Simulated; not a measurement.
# CH6SSi2: reading failed and doubtful runs

Aim: try 3 inputs for CH6SSi2 as typed, read how each ends, and find what has to change.

Program: an electronic-structure code, Gaussian basis. Level of theory: the settings change from run to run. These are calculated values, not measurements.

## 1. The geometry

The geometry comes from an earlier relaxation with PBE0-D4 in a triple-zeta def2 set; it is a stationary point, not always the lowest conformer.

SMILES `C1[SiH2][SiH2]S1`, 10 atoms, charge 0, spin multiplicity 1.

Atoms are counted from 1 here; the program's logs count them from 0.

Bond lengths: C1–Si2 1.899 Å, C1–S4 1.842 Å, C1–H5 1.091 Å, C1–H6 1.091 Å, Si2–Si3 2.320 Å, Si2–H7 1.487 Å, Si2–H8 1.490 Å, Si3–S4 2.160 Å, Si3–H9 1.490 Å, Si3–H10 1.487 Å. Angles: Si2–C1–S4 100.0°, Si2–C1–H5 113.5°, Si2–C1–H6 115.1°, S4–C1–H5 109.8°, S4–C1–H6 109.3°, H5–C1–H6 108.8°, C1–Si2–Si3 84.4°, C1–Si2–H7 110.3°, C1–Si2–H8 116.0°, Si3–Si2–H7 111.7°, Si3–Si2–H8 123.6°, H7–Si2–H8 108.7°, Si2–Si3–S4 79.4°, Si2–Si3–H9 118.5°, Si2–Si3–H10 121.5°, S4–Si3–H9 113.8°, S4–Si3–H10 113.2°, H9–Si3–H10 107.8° and more.

## 2. Attempt 1

The input, in.yaml:

```yaml
crystal:
  periodic: [false, false, false]
  atoms:
    - {symbol: C, position_ang: [-0.576707, 1.262134, 0.093251]}
    - {symbol: Si, position_ang: [-0.831310, -0.520086, -0.510280]}
    - {symbol: Si, position_ang: [1.324299, -0.855283, 0.279612]}
    - {symbol: S, position_ang: [0.830541, 1.008261, 1.253902]}
    - {symbol: H, position_ang: [-0.282671, 1.951333, -0.699479]}
    - {symbol: H, position_ang: [-1.419630, 1.691401, 0.636377]}
    - {symbol: H, position_ang: [-1.839852, -1.211985, 0.336059]}
    - {symbol: H, position_ang: [-1.218813, -0.677177, -1.940562]}
    - {symbol: H, position_ang: [2.458209, -0.749715, -0.680601]}
    - {symbol: H, position_ang: [1.639035, -1.950183, 1.234624]}
basis:
  gaussian: {orbitals: LANL2DZ, fitting: {mean_field: def2-universal-jkfit}, point_charges: [{charge: -1.00, position_ang: [5.127, 0.725, -0.643]}]}
hamiltonian: {xc: {name: r2SCANh}}
output: {forces: true}
```

On the command line:

```
dft run in.yaml --threads 2 --pin off --events-out ev --progress --plain --max-ram 4352MiB
```

What it wrote:

```text
Error: <dir> can't be read: No such file or directory (os error 2)
```

It took 0.05 s on 2 threads of AMD EPYC 9B45, shared host.

Diagnosis: The program refused the input before any cycle. Its message: «<dir> can't be read: No such file or directory (os error 2)» The program finds no basis under the name given. Fix: choose a basis that the program's library holds for every element.

## 3. Attempt 2

The input, in.yaml:

```yaml
crystal:
  periodic: [false, false, false]
  atoms:
    - {symbol: C, position_ang: [-0.576707, 1.262134, 0.093251]}
    - {symbol: Si, position_ang: [-0.831310, -0.520086, -0.510280]}
    - {symbol: Si, position_ang: [1.324299, -0.855283, 0.279612]}
    - {symbol: S, position_ang: [0.830541, 1.008261, 1.253902]}
    - {symbol: H, position_ang: [-0.282671, 1.951333, -0.699479]}
    - {symbol: H, position_ang: [-1.419630, 1.691401, 0.636377]}
    - {symbol: H, position_ang: [-1.839852, -1.211985, 0.336059]}
    - {symbol: H, position_ang: [-1.218813, -0.677177, -1.940562]}
    - {symbol: H, position_ang: [2.458209, -0.749715, -0.680601]}
    - {symbol: H, position_ang: [1.639035, -1.950183, 1.234624]}
basis:
  gaussian: {orbitals: def2-TZVP, fitting: {mean_field: cc-pVTZ-jkfit}}
magnetization: {spin_polarized: true, initial_magnetization: 1}
hamiltonian: {xc: {name: B97}}
scf: {lower_state_search: light}
```

Launched as before.

What it wrote:

```text
Error: a molecule whose nuclei and cores have a total charge of 56 cannot have a net charge of 0 together with 1 unpaired electrons
```

Run time: 0.05 s. Hardware: 2 threads of AMD EPYC 9B45, shared host.

Diagnosis: Refused before any calculation. The number of unpaired electrons doesn't fit the electron count. To mend it, make charge and initial_magnetization agree: an even electron count takes an even number of unpaired electrons.

## 4. Attempt 3

The input, in.yaml:

```yaml
crystal:
  periodic: [false, false, false]
  atoms:
    - {symbol: C, position_ang: [-0.576707, 1.262134, 0.093251]}
    - {symbol: Si, position_ang: [-0.831310, -0.520086, -0.510280]}
    - {symbol: Si, position_ang: [1.324299, -0.855283, 0.279612]}
    - {symbol: S, position_ang: [0.830541, 1.008261, 1.253902]}
    - {symbol: H, position_ang: [-0.282671, 1.951333, -0.699479]}
    - {symbol: H, position_ang: [-1.419630, 1.691401, 0.636377]}
    - {symbol: H, position_ang: [-1.839852, -1.211985, 0.336059]}
    - {symbol: H, position_ang: [-1.218813, -0.677177, -1.940562]}
    - {symbol: H, position_ang: [2.458209, -0.749715, -0.680601]}
    - {symbol: H, position_ang: [1.639035, -1.950183, 1.234624]}
basis:
  gaussian: {orbitals: def2-SVP}
total_charge: 1
magnetization: {spin_polarized: true, initial_magnetization: 1}
hamiltonian: {xc: {name: wB97X-D}, dispersion: d3bj, pseudopotentials: {relativity: scalar}}
scf: {lower_state_search: light}
output: {forces: true}
```

Launched as before.

What it wrote:

```text
Error: YAML parse error: error: line 18 column 19: hamiltonian.xc: no functional is named "wB97X-D"; the names, which are not case-sensitive, are SVWN5, SPW92, PBE, PBE0, PBEsol, revPBE, revPBE0, RPBE, rPW86-PBE, HSE06, wPBEh, LC-wPBE, HISS, HF, BLYP, B3LYP, B3LYP5, BHLYP, CAM-B3LYP, r2SCAN, r2SCANh, r2SCAN0, r2SCAN50, B97, wB97, wB97X, wB97X-V, B97M-V, wB97M-V, B2PLYP, B2GP-PLYP, PBE0-DH, PBE-QIDH
  --> <input>:18:19
   |
16 | total_charge: 1
17 | magnetization: {spin_polarized: true, initial_magnetization: 1}
18 | hamiltonian: {xc: {name: wB97X-D}, dispersion: d3bj, pseudopotentials: {relativity:…
   |                   ^ hamiltonian.xc: no functional is named "wB97X-D"; the names, which are not case-sensitive, are SVWN5, SPW92, PBE, PBE0, PBEsol, revPBE, revPBE0, RPBE, rPW86-PBE, HSE06, wPBEh, LC-wPBE, HISS, HF, BLYP, B3LYP, B3LYP5, BHLYP, CAM-B3LYP, r2SCAN, r2SCANh, r2SCAN0, r2SCAN50, B97, wB97, wB97X, wB97X-V, B97M-V, wB97M-V, B2PLYP, B2GP-PLYP, PBE0-DH, PBE-QIDH
19 | scf: {lower_state_search: light}
20 | output: {forces: true}
   |
```

It took 0.05 s on 2 threads of AMD EPYC 9B45, shared host.

Diagnosis: Refused before any calculation. The method's name isn't one that the program takes here. It also asks for charge 1 and multiplicity 2, another species or state than the molecule above. Cure: name a functional that the program knows, and set charge and spin to those of the species named.

## 5. How the tries ended

```tsv
attempt	level	ended	cause	time
1	r2SCANh/LANL2DZ	refused	the program finds no basis under the name given	0.05 s
2	B97/def2-TZVP	refused	the number of unpaired electrons doesn't fit the electron count	0.05 s
3	wB97X-D/def2-SVP	refused	the method's name isn't one that the program takes here	0.05 s
```

**Reading.** 3 refused. A refusal costs next to no computing time.
